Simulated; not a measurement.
**Tl3Co: one candidate structure**

Aim: relax Tl3Co from this start, Cu3Au (L1_2) type (Pm-3m, No. 221), and see where it ends.

Computed with an electronic-structure code (DFT PBE, scalar-relativistic, plane waves, PAW, unless a step's input says otherwise).

**1. The system as given**

Symmetry: Pm-3m, No. 221, cubic system. Conventional cell: a = 4.564 Å, b = 4.564 Å, c = 4.564 Å, α = 90.00°, β = 90.00°, γ = 90.00°. Around Tl (site symmetry 4/mmm) lie 8 Tl at 3.23 Å and 4 Co at 3.23 Å. Co (site symmetry m-3m) is surrounded by 12 Tl at 3.23 Å.

Structure file:

```
CELL_PARAMETERS angstrom
4.56441 0.00000 0.00000
0.00000 4.56441 0.00000
0.00000 0.00000 4.56441
ATOMIC_POSITIONS crystal
Tl 0.00000 0.50000 0.50000
Tl 0.50000 0.00000 0.50000
Tl 0.50000 0.50000 0.00000
Co 0.00000 0.00000 0.00000
```

**2. Quick check of gap, pressure and forces**

input.yaml reads:

```yaml
crystal:
  lattice:
    - [4.5644105437, 0.0, 0.0]
    - [0.0, 4.5644105437, 0.0]
    - [0.0, 0.0, 4.5644105437]
  atoms:
    - { symbol: Tl, position: [0.0, 0.5, 0.5] }
    - { symbol: Tl, position: [0.5, 0.0, 0.5] }
    - { symbol: Tl, position: [0.5, 0.5, 0.0] }
    - { symbol: Co, position: [0.0, 0.0, 0.0], spin: 3.0 }
basis:
  ecutwfc: 420
kpoints:
  mp_grid: { grid: [4, 4, 4] }
hamiltonian:
  xc: pbe
scf:
  occupations: { method: gaussian, width: 0.1 }
  lower_state_search: "off"
output:
  forces: true
  stress: true
  eigenvalues: true
  populations: true
magnetization:
  spin_polarized: true
```

The run is started by

```sh
> dft run input.yaml --threads 1 --pin off --max-ram 2560MiB --backend cpu --events-out ev --progress --plain --runs-dir out
```

Output (excerpt; [...] marks lines left out):

```text
Warning: RAYON_NUM_THREADS=1 ignored (pool sized by the plan → 1); use --threads N
[...]
Pseudopotentials: kind: paw
Pseudopotential: Tl, paw, valence charge 13, recommended cutoff 420 eV (normal), Tl.paw
Pseudopotential: Co, paw, valence charge 17, recommended cutoff 420 eV (normal), Co.paw
Functional definition: PBE
[...]
Crystal: 4 atoms, lattice volume = 95.094 Å³
Basis set: ecut = 420 eV, 1863 PW (Γ), exchange–correlation on 64×64×64 points (8 copies of the dense FFT grid, shifted against one another)
Bands: 36, of which v1, the nominal top of the filled ones, is band 28 counted from 1 (27 counted from 0)
Symmetry: 48 space group operations
Space group: Pm-3m (ITA 221), of the structure as read, at distance tolerance 4.6e-5 Å
[...]
Fermi energy:    11.641630 eV
[...]
--- Forces (eV/Å), atoms counted from 1 ---
  atom   1  Tl     0.00000000    -0.00000000     0.00000000
  atom   2  Tl     0.00000000    -0.00000000     0.00000000
  atom   3  Tl     0.00000000     0.00000000     0.00000000
  atom   4  Co     0.00000000     0.00000000     0.00000000
[...]
--- Stress (GPa, compression-positive) ---
        1.374130       0.000000       0.000000
        0.000000       1.374130       0.000000
        0.000000      -0.000000       1.374130
  P = ⅓ Tr σ = 1.3741 GPa (13.741 kbar)
--- Band table (eV; the first three rows and the last of 20) ---
[...]
--- Löwdin populations: 4 sites ---
  site symbol       q [e]    m [muB]
     0     Tl     13.1714    -0.0613
     1     Tl     13.1714    -0.0613
     2     Tl     13.1714    -0.0613
     3     Co     16.3526     1.8338
  spilling = 0.002380 (of n_electrons = 56.000000)
```

It took 7.3 s on 1 thread of Arm Neoverse V1, shared host; peak memory 0.37 GiB.

By site:

```tsv
atom	moment in the atom's sphere (μB)	Löwdin electrons
Tl1	-0.02	13.17
Tl2	-0.02	13.17
Tl3	-0.02	13.17
Co4	1.83	16.35
```

From the probe: pressure 1.4 GPa, largest force 0.00 eV/Å, gap on this mesh none (metal). By this gap the next run takes a mesh of 10×10×10.

(Continued in part 2 of 3.)
